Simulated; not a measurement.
# ScB2P3: what a guessed cell relaxes into, part 2 of 4

The task: take a trial cell of ScB2P3 to zero force and stress.

DFT PBE, scalar-relativistic, plane waves, PAW. The steps go on from the part before.

### 3 Rough relaxation on the coarse mesh

input.yaml: that of step 2 with these lines changed.

```diff
@@ -25 +25,6 @@
   eigenvalues: true
+relax:
+  adjacent_minimum: "off"
+  f_tol: 0.04
+  max_steps: 70
+  cell: { stress_tol: 0.4 }
```

Run with:

```
$ dft run input.yaml --threads 1 --pin off --max-ram 2560MiB --backend cpu --events-out ev --progress --plain --runs-dir out
```

The program printed:

```text
Warning: RAYON_NUM_THREADS=1 ignored (pool sized by the plan → 1); use --threads N
Engine: dft, x86_64-unknown-linux-gnu
Pseudopotentials: kind: paw
Pseudopotential: Sc, paw, valence charge 11, recommended cutoff 420 eV (normal), Sc.paw
Pseudopotential: B, paw, valence charge 3, recommended cutoff 420 eV (normal), B.paw
Pseudopotential: P, paw, valence charge 5, recommended cutoff 420 eV (normal), P.paw
Functional definition: PBE
  parameter kappa = 0.804
  parameter beta = 0.06672455060314922
  exchange = pbe_x(kappa = kappa, mu = beta*pi^2/3)
  correlation = pbe_c(beta = beta)
Crystal: 6 atoms, lattice volume = 92.225 Å³
Basis set: ecut = 420 eV, 1759 PW (Γ), exchange–correlation on 80×80×50 points (8 copies of the dense FFT grid, shifted against one another)
Bands: 22, of which v1, the nominal top of the filled ones, is band 16 counted from 1 (15 counted from 0)
Symmetry: 24 space group operations
Space group: P6/mmm (ITA 191), of the structure as read, at distance tolerance 4.5e-5 Å
k-points: 28 of 216
Non-local potential: Sc, projectors of the file, l = 0: 3, l = 1: 2, l = 2: 3, l = 3: 1
Non-local potential: B, projectors of the file, l = 0: 2, l = 1: 2, l = 2: 1
Non-local potential: P, projectors of the file, l = 0: 2, l = 1: 2, l = 2: 2
PAW form: soft (Blöchl's): semilocal exchange-correlation on the pseudo side does not see the compensation charge
PAW one-centre angular grid: Sc, 590 points (default); XC on 64 Gauss nodes
PAW one-centre angular grid: B, 110 points (default); XC on 64 Gauss nodes
PAW one-centre angular grid: P, 110 points (default); XC on 64 Gauss nodes
Initial density: superposition of atomic densities (neutral atoms: chi_scale 0, normalization atom), corrected by the library's trained network
Initial wavefunctions: pseudopotential atomic-orbital guess
Functional: x = pbe(κ = 0.804, μ = 0.2195149727645171), c = pbe(β = 0.06672455060314922)
SCF iter   1: F=—  HF=-4710.234278 eV  |F-HF|=—  |Δ(HF+E_count)|=         —  Δρ=4.99e-3  dr2=5.73e-2  ethr=1.77e-3  ⟨swp⟩=6.1  Hψ=3137  notcnv=0
preconditioner: auto → Kerker (q_TF=auto, 2.287 Å⁻¹)  [metal: Δε(μ)=0.064 eV  Ē_g=6.971 eV  σ=0.100 eV  W_gap=0.35  n_scr=20 (ndim 8)  ℏωp=18.9 eV  f_vac=0.000  D(μ)=5.74/eV (n_scr^D=56)]
SCF iter   2: F=—  HF=-4710.228892 eV  |F-HF|=—  |Δ(HF+E_count)|=   5.39e-3  Δρ=2.55e-3  dr2=1.41e-2  ethr=1.79e-4  ⟨swp⟩=1.4  Hψ=865  notcnv=0  defer=1
SCF iter   3: F=—  HF=-4710.227073 eV  |F-HF|=—  |Δ(HF+E_count)|=   1.82e-3  Δρ=5.13e-4  dr2=5.41e-4  ethr=4.42e-5  ⟨swp⟩=1.9  Hψ=635  notcnv=0  defer=2
SCF iter   4: F=—  HF=-4710.226995 eV  |F-HF|=—  |Δ(HF+E_count)|=   7.80e-5  Δρ=1.19e-4  dr2=1.91e-5  ethr=1.69e-6  ⟨swp⟩=2.5  Hψ=856  notcnv=0  defer=2
SCF iter   5: F=—  HF=-4710.226972 eV  |F-HF|=—  |Δ(HF+E_count)|=   2.39e-5  Δρ=2.26e-5  dr2=8.31e-7  ethr=5.97e-8  ⟨swp⟩=2.1  Hψ=838  notcnv=0  defer=3
SCF iter   6: F=-4710.226972 eV  HF=-4710.226972 eV  |F-HF|=8.06e-9  |Δ(HF+E_count)|=   1.35e-8  Δρ=5.14e-6  dr2=2.92e-8  ethr=3.13e-10  ⟨swp⟩=8.8  Hψ=2901  notcnv=0
SCF 1 converged in 6 iterations: F = -4710.226972 eV  dr2 = 2.92e-8
relax step   1: F+E_penalty+E_count = -4710.22697151 eV  Δ(F+E_penalty+E_count) = +0.000e0 eV  max|allowed force component| = 2.621e-17 eV/Å  Δτ_max = 0.0000 Å  P = -15.527 GPa  Ω = 92.225 Å³  (6 SCF iters, dr2 threshold 1.00e-7 eV, accepted)
Crystal: 6 atoms, lattice volume = 85.432 Å³
Basis set: ecut = 420 eV, 1685 PW (Γ), exchange–correlation on 80×80×50 points (8 copies of the dense FFT grid, shifted against one another)
Initial density: handed on by an earlier stage of this run
Initial wavefunctions: those handed on with the density
iter 1 solved again at ethr=4.71e-4 eV; its pass at ethr=3.10e-3 eV (dr2=1.51e-1 eV) is discarded
SCF iter   1: F=—  HF=-4711.178732 eV  |F-HF|=—  |Δ(HF+E_count)|=         —  Δρ=9.04e-3  dr2=1.50e-1  ethr=4.71e-4  ⟨swp⟩=1.0  Hψ=3984  notcnv=0
preconditioner: auto → Kerker (q_TF=auto, 2.316 Å⁻¹)  [metal: Δε(μ)=0.053 eV  Ē_g=7.338 eV  σ=0.100 eV  W_gap=0.29  n_scr=20 (ndim 8)  ℏωp=19.7 eV  f_vac=0.000  D(μ)=4.78/eV (n_scr^D=44)]
SCF iter   2: F=—  HF=-4711.154465 eV  |F-HF|=—  |Δ(HF+E_count)|=   2.43e-2  Δρ=4.44e-3  dr2=3.90e-2  ethr=4.70e-4  ⟨swp⟩=1.1  Hψ=628  notcnv=0
SCF iter   3: F=—  HF=-4711.145962 eV  |F-HF|=—  |Δ(HF+E_count)|=   8.50e-3  Δρ=6.86e-4  dr2=6.62e-4  ethr=1.22e-4  ⟨swp⟩=2.4  Hψ=876  notcnv=0
SCF iter   4: F=—  HF=-4711.145862 eV  |F-HF|=—  |Δ(HF+E_count)|=   1.00e-4  Δρ=1.58e-4  dr2=3.23e-5  ethr=2.07e-6  ⟨swp⟩=2.5  Hψ=950  notcnv=0
SCF iter   5: F=—  HF=-4711.145847 eV  |F-HF|=—  |Δ(HF+E_count)|=   1.46e-5  Δρ=2.33e-5  dr2=3.75e-7  ethr=1.01e-7  ⟨swp⟩=2.4  Hψ=919  notcnv=0
SCF iter   6: F=-4711.145847 eV  HF=-4711.145847 eV  |F-HF|=1.45e-9  |Δ(HF+E_count)|=   2.71e-8  Δρ=4.11e-6  dr2=1.31e-8  ethr=1.17e-9  ⟨swp⟩=4.0  Hψ=2744  notcnv=0
SCF 2 converged in 6 iterations: F = -4711.145847 eV  dr2 = 1.31e-8
relax step   2: F+E_penalty+E_count = -4711.14584750 eV  Δ(F+E_penalty+E_count) = -9.189e-1 eV  max|allowed force component| = 1.773e-17 eV/Å  Δτ_max = 0.0000 Å  P = -13.030 GPa  Ω = 85.432 Å³  energy of the carried Pulay correction = +2.633e-3 eV  (6 SCF iters, dr2 threshold 6.00e-7 eV, accepted)
Crystal: 6 atoms, lattice volume = 80.160 Å³
Basis set: ecut = 420 eV, 1577 PW (Γ), exchange–correlation on 80×80×50 points (8 copies of the dense FFT grid, shifted against one another)
iter 1 solved again at ethr=3.78e-4 eV; its pass at ethr=3.10e-3 eV (dr2=1.21e-1 eV) is discarded
SCF iter   1: F=—  HF=-4711.912376 eV  |F-HF|=—  |Δ(HF+E_count)|=         —  Δρ=8.96e-3  dr2=1.22e-1  ethr=3.78e-4  ⟨swp⟩=1.0  Hψ=3973  notcnv=0
preconditioner: auto → none  [metal: Δε(μ)=0.071 eV  Ē_g=7.704 eV  σ=0.100 eV  W_gap=0.34  n_scr=8 (ndim 8)  ℏωp=20.3 eV  f_vac=0.000  D(μ)=3.62/eV (n_scr^D=32)]
SCF iter   2: F=—  HF=-4711.885982 eV  |F-HF|=—  |Δ(HF+E_count)|=   2.64e-2  Δρ=2.24e-3  dr2=3.35e-3  ethr=3.78e-4  ⟨swp⟩=2.5  Hψ=968  notcnv=0
SCF iter   3: F=—  HF=-4711.885226 eV  |F-HF|=—  |Δ(HF+E_count)|=   7.56e-4  Δρ=7.85e-4  dr2=3.61e-4  ethr=1.05e-5  ⟨swp⟩=2.7  Hψ=1026  notcnv=0
SCF iter   4: F=—  HF=-4711.885195 eV  |F-HF|=—  |Δ(HF+E_count)|=   3.07e-5  Δρ=1.63e-4  dr2=2.68e-5  ethr=1.13e-6  ⟨swp⟩=1.3  Hψ=626  notcnv=0
SCF iter   5: F=—  HF=-4711.885192 eV  |F-HF|=—  |Δ(HF+E_count)|=   2.99e-6  Δρ=3.65e-5  dr2=1.20e-6  ethr=8.37e-8  ⟨swp⟩=2.2  Hψ=926  notcnv=0
SCF iter   6: F=-4711.885192 eV  HF=-4711.885192 eV  |F-HF|=1.11e-8  |Δ(HF+E_count)|=   5.43e-8  Δρ=9.02e-6  dr2=3.19e-8  ethr=1.87e-9  ⟨swp⟩=5.3  Hψ=2637  notcnv=0
SCF 3 converged in 6 iterations: F = -4711.885192 eV  dr2 = 3.19e-8
relax step   3: F+E_penalty+E_count = -4711.88519224 eV  Δ(F+E_penalty+E_count) = -7.393e-1 eV  max|allowed force component| = 6.100e-17 eV/Å  Δτ_max = 0.0000 Å  P = -9.850 GPa  Ω = 80.160 Å³  energy of the carried Pulay correction = +4.825e-3 eV  (6 SCF iters, dr2 threshold 6.00e-7 eV, accepted)
Crystal: 6 atoms, lattice volume = 75.392 Å³
Basis set: ecut = 420 eV, 1481 PW (Γ), exchange–correlation on 80×80×50 points (8 copies of the dense FFT grid, shifted against one another)
iter 1 solved again at ethr=2.48e-4 eV; its pass at ethr=3.10e-3 eV (dr2=7.92e-2 eV) is discarded
SCF iter   1: F=—  HF=-4712.366445 eV  |F-HF|=—  |Δ(HF+E_count)|=         —  Δρ=8.56e-3  dr2=8.02e-2  ethr=2.48e-4  ⟨swp⟩=1.0  Hψ=3912  notcnv=0
preconditioner: auto → Kerker (q_TF=auto, 2.365 Å⁻¹)  [metal: Δε(μ)=0.054 eV  Ē_g=8.084 eV  σ=0.100 eV  W_gap=0.29  n_scr=14 (ndim 8)  ℏωp=21.0 eV  f_vac=0.000  D(μ)=4.30/eV (n_scr^D=44)]
SCF iter   2: F=—  HF=-4712.348592 eV  |F-HF|=—  |Δ(HF+E_count)|=   1.79e-2  Δρ=4.54e-3  dr2=2.21e-2  ethr=2.48e-4  ⟨swp⟩=1.4  Hψ=667  notcnv=0
SCF iter   3: F=—  HF=-4712.341937 eV  |F-HF|=—  |Δ(HF+E_count)|=   6.66e-3  Δρ=6.87e-4  dr2=4.12e-4  ethr=6.91e-5  ⟨swp⟩=2.1  Hψ=897  notcnv=0
SCF iter   4: F=—  HF=-4712.341886 eV  |F-HF|=—  |Δ(HF+E_count)|=   5.07e-5  Δρ=1.26e-4  dr2=1.60e-5  ethr=1.29e-6  ⟨swp⟩=2.5  Hψ=995  notcnv=0
iter 5 did not close the SCF: its close was put off for the readings that it lacked (scf_convergence_deferred on its scf_iter line)
SCF iter   5: F=-4712.341885 eV  HF=-4712.341885 eV  |F-HF|=2.72e-8  |Δ(HF+E_count)|=   1.19e-6  Δρ=1.94e-5  dr2=2.10e-7  ethr=5.01e-8  ⟨swp⟩=2.7  Hψ=1010  notcnv=0
SCF iter   6: F=-4712.341885 eV  HF=-4712.341885 eV  |F-HF|=3.62e-9  |Δ(HF+E_count)|=   1.28e-8  Δρ=3.74e-6  dr2=1.27e-8  ethr=6.55e-10  ⟨swp⟩=2.4  Hψ=2148  notcnv=0
SCF 4 converged in 6 iterations: F = -4712.341885 eV  dr2 = 1.27e-8
relax step   4: F+E_penalty+E_count = -4712.34188483 eV  Δ(F+E_penalty+E_count) = -4.567e-1 eV  max|allowed force component| = 1.434e-16 eV/Å  Δτ_max = 0.0000 Å  P = -3.169 GPa  Ω = 75.392 Å³  energy of the carried Pulay correction = +6.927e-3 eV  (6 SCF iters, dr2 threshold 6.00e-7 eV, accepted)
Crystal: 6 atoms, lattice volume = 73.937 Å³
Basis set: ecut = 420 eV, 1445 PW (Γ), exchange–correlation on 80×80×50 points (8 copies of the dense FFT grid, shifted against one another)
iter 1 solved again at ethr=2.25e-5 eV; its pass at ethr=3.10e-3 eV (dr2=7.22e-3 eV) is discarded
SCF iter   1: F=—  HF=-4712.381426 eV  |F-HF|=—  |Δ(HF+E_count)|=         —  Δρ=2.53e-3  dr2=7.14e-3  ethr=2.25e-5  ⟨swp⟩=1.3  Hψ=3602  notcnv=0
preconditioner: auto → Kerker (q_TF=auto, 2.373 Å⁻¹)  [metal: Δε(μ)=0.017 eV  Ē_g=8.196 eV  σ=0.100 eV  W_gap=0.09  n_scr=14 (ndim 8)  ℏωp=21.2 eV  f_vac=0.000  D(μ)=5.25/eV (n_scr^D=56)]
SCF iter   2: F=—  HF=-4712.379960 eV  |F-HF|=—  |Δ(HF+E_count)|=   1.47e-3  Δρ=1.33e-3  dr2=1.92e-3  ethr=2.23e-5  ⟨swp⟩=1.4  Hψ=642  notcnv=0
SCF iter   3: F=—  HF=-4712.379409 eV  |F-HF|=—  |Δ(HF+E_count)|=   5.51e-4  Δρ=1.86e-4  dr2=3.16e-5  ethr=6.01e-6  ⟨swp⟩=2.1  Hψ=883  notcnv=0
SCF iter   4: F=—  HF=-4712.379404 eV  |F-HF|=—  |Δ(HF+E_count)|=   5.31e-6  Δρ=3.99e-5  dr2=1.47e-6  ethr=9.87e-8  ⟨swp⟩=2.4  Hψ=956  notcnv=0
iter 5 did not close the SCF: its close was put off for the readings that it lacked (scf_convergence_deferred on its scf_iter line)
SCF iter   5: F=-4712.379404 eV  HF=-4712.379404 eV  |F-HF|=6.63e-9  |Δ(HF+E_count)|=   1.90e-7  Δρ=6.35e-6  dr2=2.71e-8  ethr=4.59e-9  ⟨swp⟩=2.0  Hψ=923  notcnv=0
SCF iter   6: F=-4712.379404 eV  HF=-4712.379404 eV  |F-HF|=7.89e-10  |Δ(HF+E_count)|=  4.53e-10  Δρ=1.52e-6  dr2=2.07e-9  ethr=8.46e-11  ⟨swp⟩=1.4  Hψ=1889  notcnv=0
SCF 5 converged in 6 iterations: F = -4712.379404 eV  dr2 = 2.07e-9
relax step   5: F+E_penalty+E_count = -4712.37940381 eV  Δ(F+E_penalty+E_count) = -3.752e-2 eV  max|allowed force component| = 7.710e-17 eV/Å  Δτ_max = 0.0000 Å  P = -0.052 GPa  Ω = 73.937 Å³  energy of the carried Pulay correction = +7.592e-3 eV  (6 SCF iters, dr2 threshold 6.00e-7 eV, accepted)
Crystal: 6 atoms, lattice volume = 73.960 Å³
Basis set: ecut = 420 eV, 1433 PW (Γ), exchange–correlation on 80×80×50 points (8 copies of the dense FFT grid, shifted against one another)
iter 1 solved again at ethr=1.42e-6 eV; its pass at ethr=3.10e-3 eV (dr2=4.54e-4 eV) is discarded
SCF iter   1: F=—  HF=-4712.381518 eV  |F-HF|=—  |Δ(HF+E_count)|=         —  Δρ=5.25e-4  dr2=4.33e-4  ethr=1.42e-6  ⟨swp⟩=2.1  Hψ=3529  notcnv=0
preconditioner: auto → Kerker (q_TF=auto, 2.373 Å⁻¹)  [metal: Δε(μ)=0.012 eV  Ē_g=8.186 eV  σ=0.100 eV  W_gap=0.07  n_scr=14 (ndim 8)  ℏωp=21.2 eV  f_vac=0.000  D(μ)=5.38/eV (n_scr^D=68)]
SCF iter   2: F=—  HF=-4712.381467 eV  |F-HF|=—  |Δ(HF+E_count)|=   5.02e-5  Δρ=2.89e-4  dr2=1.22e-4  ethr=1.35e-6  ⟨swp⟩=1.0  Hψ=616  notcnv=0
SCF iter   3: F=—  HF=-4712.381447 eV  |F-HF|=—  |Δ(HF+E_count)|=   2.04e-5  Δρ=4.22e-5  dr2=2.00e-6  ethr=3.80e-7  ⟨swp⟩=1.6  Hψ=671  notcnv=0
iter 4 did not close the SCF: its close was put off for the readings that it lacked (scf_convergence_deferred on its scf_iter line)
SCF iter   4: F=-4712.381446 eV  HF=-4712.381446 eV  |F-HF|=1.10e-9  |Δ(HF+E_count)|=   7.24e-7  Δρ=9.92e-6  dr2=6.00e-8  ethr=6.25e-9  ⟨swp⟩=2.2  Hψ=812  notcnv=0
iter 5 did not close the SCF: its close was put off for the readings that it lacked (scf_convergence_deferred on its scf_iter line)
SCF iter   5: F=-4712.381446 eV  HF=-4712.381446 eV  |F-HF|=6.24e-10  |Δ(HF+E_count)|=   7.58e-9  Δρ=1.96e-6  dr2=2.25e-9  ethr=1.88e-10  ⟨swp⟩=2.2  Hψ=1036  notcnv=0
SCF iter   6: F=-4712.381446 eV  HF=-4712.381446 eV  |F-HF|=7.00e-11  |Δ(HF+E_count)|=  2.73e-12  Δρ=3.87e-7  dr2=1.47e-10  ethr=7.04e-12  ⟨swp⟩=1.1  Hψ=1762  notcnv=0
SCF 6 converged in 6 iterations: F = -4712.381446 eV  dr2 = 1.47e-10
relax step   6: F+E_penalty+E_count = -4712.38144639 eV  Δ(F+E_penalty+E_count) = -2.043e-3 eV  max|allowed force component| = 5.937e-17 eV/Å  Δτ_max = 0.0000 Å  P = +0.238 GPa  Ω = 73.960 Å³  energy of the carried Pulay correction = +7.583e-3 eV  (6 SCF iters, dr2 threshold 6.00e-7 eV, accepted)
Crystal: 6 atoms, lattice volume = 74.146 Å³
Basis set: ecut = 420 eV, 1457 PW (Γ), exchange–correlation on 80×80×50 points (8 copies of the dense FFT grid, shifted against one another)
iter 1 solved again at ethr=1.37e-6 eV; its pass at ethr=3.10e-3 eV (dr2=4.38e-4 eV) is discarded
SCF iter   1: F=—  HF=-4712.382095 eV  |F-HF|=—  |Δ(HF+E_count)|=         —  Δρ=4.99e-4  dr2=4.12e-4  ethr=1.37e-6  ⟨swp⟩=2.1  Hψ=3497  notcnv=0
preconditioner: auto → Kerker (q_TF=auto, 2.372 Å⁻¹)  [metal: Δε(μ)=0.051 eV  Ē_g=8.164 eV  σ=0.100 eV  W_gap=0.28  n_scr=14 (ndim 8)  ℏωp=21.1 eV  f_vac=0.000  D(μ)=5.29/eV (n_scr^D=56)]
SCF iter   2: F=—  HF=-4712.382042 eV  |F-HF|=—  |Δ(HF+E_count)|=   5.28e-5  Δρ=2.64e-4  dr2=1.13e-4  ethr=1.29e-6  ⟨swp⟩=1.1  Hψ=619  notcnv=0
SCF iter   3: F=—  HF=-4712.382022 eV  |F-HF|=—  |Δ(HF+E_count)|=   2.01e-5  Δρ=3.89e-5  dr2=1.91e-6  ethr=3.54e-7  ⟨swp⟩=1.9  Hψ=721  notcnv=0
iter 4 did not close the SCF: its close was put off for the readings that it lacked (scf_convergence_deferred on its scf_iter line)
SCF iter   4: F=-4712.382022 eV  HF=-4712.382022 eV  |F-HF|=8.91e-11  |Δ(HF+E_count)|=   6.27e-7  Δρ=8.69e-6  dr2=4.71e-8  ethr=5.97e-9  ⟨swp⟩=2.2  Hψ=780  notcnv=0
iter 5 did not close the SCF: its close was put off for the readings that it lacked (scf_convergence_deferred on its scf_iter line)
SCF iter   5: F=-4712.382022 eV  HF=-4712.382022 eV  |F-HF|=2.42e-10  |Δ(HF+E_count)|=   6.37e-9  Δρ=1.67e-6  dr2=1.69e-9  ethr=1.47e-10  ⟨swp⟩=2.5  Hψ=1054  notcnv=0
SCF iter   6: F=-4712.382022 eV  HF=-4712.382022 eV  |F-HF|=5.91e-11  |Δ(HF+E_count)|=  1.69e-10  Δρ=3.10e-7  dr2=1.04e-10  ethr=5.29e-12  ⟨swp⟩=1.0  Hψ=1734  notcnv=0
SCF 7 converged in 6 iterations: F = -4712.382022 eV  dr2 = 1.04e-10
relax step   7: F+E_penalty+E_count = -4712.38202170 eV  Δ(F+E_penalty+E_count) = -5.753e-4 eV  max|allowed force component| = 5.089e-17 eV/Å  Δτ_max = 0.0000 Å  P = +0.188 GPa  Ω = 74.146 Å³  energy of the carried Pulay correction = +7.500e-3 eV  (6 SCF iters, dr2 threshold 4.97e-7 eV, accepted)
Basis set: ecut = 420 eV, 1457 PW (Γ), exchange–correlation on 72×72×48 points (8 copies of the dense FFT grid, shifted against one another)
Initial wavefunctions: pseudopotential atomic-orbital guess (no wavefunctions were taken with the density)
iter 1 solved again at ethr=5.32e-7 eV; its pass at ethr=3.10e-3 eV (dr2=1.70e-4 eV) is discarded
SCF iter   1: F=—  HF=-4712.378935 eV  |F-HF|=—  |Δ(HF+E_count)|=         —  Δρ=1.80e-4  dr2=2.69e-6  ethr=5.32e-7  ⟨swp⟩=2.6  Hψ=4398  notcnv=0
preconditioner: auto → Kerker (q_TF=auto, 2.372 Å⁻¹)  [metal: Δε(μ)=0.050 eV  Ē_g=8.159 eV  σ=0.100 eV  W_gap=0.28  n_scr=14 (ndim 8)  ℏωp=21.1 eV  f_vac=0.000  D(μ)=5.30/eV (n_scr^D=56)]
SCF iter   2: F=—  HF=-4712.378972 eV  |F-HF|=—  |Δ(HF+E_count)|=   3.63e-5  Δρ=9.59e-5  dr2=7.14e-7  ethr=8.40e-9  ⟨swp⟩=2.6  Hψ=1047  notcnv=0
SCF iter   3: F=—  HF=-4712.378975 eV  |F-HF|=—  |Δ(HF+E_count)|=   3.29e-6  Δρ=7.27e-6  dr2=1.44e-8  ethr=2.23e-9  ⟨swp⟩=2.4  Hψ=1027  notcnv=0
iter 4 did not close the SCF: its close was put off for the readings that it lacked (scf_convergence_deferred on its scf_iter line)
SCF iter   4: F=-4712.378975 eV  HF=-4712.378975 eV  |F-HF|=6.09e-11  |Δ(HF+E_count)|=   1.15e-8  Δρ=4.46e-7  dr2=1.19e-10  ethr=4.50e-11  ⟨swp⟩=2.5  Hψ=929  notcnv=0
iter 5 did not close the SCF: its close was put off for the readings that it lacked (scf_convergence_deferred on its scf_iter line)
SCF iter   5: F=-4712.378975 eV  HF=-4712.378975 eV  |F-HF|=1.82e-12  |Δ(HF+E_count)|=  2.82e-11  Δρ=7.10e-8  dr2=3.60e-12  ethr=1.00e-12  ⟨swp⟩=2.4  Hψ=889  notcnv=0
SCF iter   6: F=-4712.378975 eV  HF=-4712.378975 eV  |F-HF|=1.82e-12  |Δ(HF+E_count)|=  1.82e-12  Δρ=9.59e-9  dr2=5.31e-14  ethr=1.00e-12  ⟨swp⟩=1.0  Hψ=1344  notcnv=0
SCF 8 converged in 6 iterations: F = -4712.378975 eV  dr2 = 5.31e-14
relax step   8: F+E_penalty+E_count = -4712.37897495 eV  Δ(F+E_penalty+E_count) = +3.047e-3 eV  max|allowed force component| = 2.776e-17 eV/Å  Δτ_max = 0.0000 Å  P = +0.141 GPa  Ω = 74.146 Å³  stress off target by 1.71e-1 GPa  SCF on the basis re-selected at this cell (its energy is not comparable with the rows above)  (6 SCF iters)
basis re-selected at this cell: Δ(F+E_penalty+E_count) = +3.047e-3 eV, ΔP = -0.046 GPa vs the last step (what re-selecting the basis moved, of the pressure what is left beyond the Pulay correction that the steps carried, after the strain that the cell walked since its last selection, with what the two solves' SCF thresholds leave and, on support functions, any second-order correction that the steps lacked; it is no measure of the basis error at this ecutwfc). The dense FFT grid was sized anew with the basis: this SCF ran on 36×36×24 points, the steps before it on 40×40×25, so part of this shift can come from that change (see relax.cell in the input reference). This SCF's stress stands 1.71e-1 GPa from its target on what of the cell is left free (relax.cell.stress_tol is 4.00e-1 GPa) and its largest allowed force component is 2.78e-17 eV/Å (relax.f_tol is 4.00e-2 eV/Å): within both
SCF converged after 6 iterations
Free energy (F): -4712.378975 eV
Harris-Foulkes:  -4712.378975 eV  (|F-HF|=1.82e-12)
Internal energy: -4712.352467 eV  (E = F + TS)
E sigma→0 (E₀):  -4712.365721 eV
Entropy (-TS):   -0.026508 eV (-4.418 meV/atom)
Fermi energy:    12.079366 eV
--- Per-component energies (eV) ---
  E_band       = -33.621706
  E_kinetic    = 574.530461
  E_local      = -882.876930  (includes V_loc(G=0)·N_el)
  E_nonlocal   = 206.272189
  E_hartree    = 302.603905
  E_xc         = -356.727931
  E_vxc        = -393.082463  (∫ρ·V_xc dr)
  E_paw        = -2820.083789  (= ΣΔE_a)
  E_vpaw       = -143.672790  (= ΣTr[D̂ρ^β])
  E_aug_tail   = 0.000016  (compensation charges beyond the density's cutoff)
  E_ewald      = -1736.070390
  E_smearing   = -0.026508  (= −TS)
  E_closure    = 0.000000  (closes the sum)
  Σ components = -4712.378975   (vs F -4712.378975, Δ=0.00e0)
--- Forces (eV/Å), atoms counted from 1 ---
  atom   1  Sc     0.00000000    -0.00000000     0.00000000
  atom   2  B      0.00000000     0.00000000     0.00000000
  atom   3  B      0.00000000    -0.00000000     0.00000000
  atom   4  P      0.00000000    -0.00000000     0.00000000
  atom   5  P      0.00000000     0.00000000     0.00000000
  atom   6  P      0.00000000     0.00000000     0.00000000
  max |Σ_I F_I| component: 5.26e-31 eV/Å
--- Stress (GPa, compression-positive) ---
        0.126592       0.000000       0.000000
       -0.000000       0.126592       0.000000
        0.000000       0.000000       0.171018
  P = ⅓ Tr σ = 0.1414 GPa (1.414 kbar)
--- Band table (eV; the first three rows and the last of 28) ---
  k-point 0: bands = ["-37.7431", "-16.4330", "-16.4330", "-16.0624", "-4.2701", "0.7789", "0.7789", "0.9570", "5.4822", "5.4822", "8.4782", "9.7745", "12.1713", "13.0180", "13.3359", "13.3359", "13.9380", "13.9380", "14.1167", "14.1869", "14.1869", "14.5543"]
  k-point 1: bands = ["-37.7303", "-16.4190", "-16.4190", "-16.1760", "-3.8916", "1.1946", "1.1946", "1.2767", "5.7821", "5.7821", "5.9951", "10.2538", "10.5334", "11.1258", "11.1258", "12.8028", "12.8028", "13.7060", "14.1756", "14.1756", "14.8112", "15.0009"]
  k-point 2: bands = ["-37.7046", "-16.3977", "-16.3911", "-16.3911", "-2.8379", "2.1511", "2.4066", "2.4066", "2.8568", "6.5596", "6.5596", "7.5626", "7.6816", "7.6816", "11.6607", "11.6607", "11.8948", "14.4675", "14.4675", "14.6157", "15.2666", "15.2666"]
  k-point 27: bands = ["-37.6917", "-16.5048", "-16.3788", "-16.3788", "-0.5455", "-0.5455", "2.5125", "2.5125", "3.1354", "5.1970", "7.5080", "7.5080", "9.7246", "9.7894", "9.7894", "12.3102", "12.3102", "12.9340", "13.0374", "13.2865", "13.8145", "13.8145"]
--- Relaxed structure (7 steps of the walk, 7 accepted, 1 SCFs on fresh bases) ---
  F+E_penalty+E_count = -4712.37897495 eV   max|allowed force component| = 2.776e-17 eV/Å   (the final SCF, on the basis selected at the relaxed cell)
  cell:  # Å, volume = 74.1460 Å³
    - [5.333215211651464, 0.0, 0.0]
    - [-2.666607605825732, 4.618699857139769, 0.0]
    - [0.0, 0.0, 3.010087480087871]
  atoms:
    - { symbol: Sc, position: [7.235134965561922e-35, 1.1310837417039133e-34, 0.0] }
    - { symbol: B, position: [0.6666666666666667, 0.33333333333333337, 0.0] }
    - { symbol: B, position: [0.33333333333333337, 0.6666666666666667, 0.0] }
    - { symbol: P, position: [0.0, 0.5, 0.5] }
    - { symbol: P, position: [0.5, 4.825151328174193e-35, 0.5] }
    - { symbol: P, position: [0.5, 0.5, 0.5] }
```

Wall time 69 s (1 thread of Intel Xeon at 2.50GHz (Skylake/Cascade Lake), shared host); peak memory 0.42 GiB.

Relaxation path:

| step | E - E(step 1) (eV/cell) | largest force component (eV/Å) | pressure (GPa) | volume (Å³) |
| --- | --- | --- | --- | --- |
| 1 | 0.0000 | 0.0000 | -15.53 | 92.22 |
| 2 | -0.9189 | 0.0000 | -13.03 | 85.43 |
| 3 | -1.6582 | 0.0000 | -9.85 | 80.16 |
| 4 | -2.1149 | 0.0000 | -3.17 | 75.39 |
| 5 | -2.1524 | 0.0000 | -0.05 | 73.94 |
| 6 | -2.1545 | 0.0000 | 0.24 | 73.96 |
| 7 | -2.1550 | 0.0000 | 0.19 | 74.15 |
| 8 | -2.1520 | 0.0000 | 0.14 | 74.15 |

Step 1 is the start. Step 8 repeats the geometry before it on a plane-wave basis chosen anew for that cell, so its energy need not be comparable with the rows above.

|  | before | after | change |
| --- | --- | --- | --- |
| a (Å) | 5.429 | 5.333 | -1.8 % |
| b (Å) | 5.429 | 5.333 | -1.8 % |
| c (Å) | 3.613 | 3.010 | -16.7 % |
| volume (Å³/atom) | 15.37 | 12.36 | -19.6 % |
| shortest distance (Å) | 2.392 | 2.153 | -10.0 % |
| space group (0.01 Å) | P6/mmm | P6/mmm | same |

The run keeps the 24 symmetry operations of the start, so it could not have lowered the symmetry.

(Part 2 of 4 ends here.)
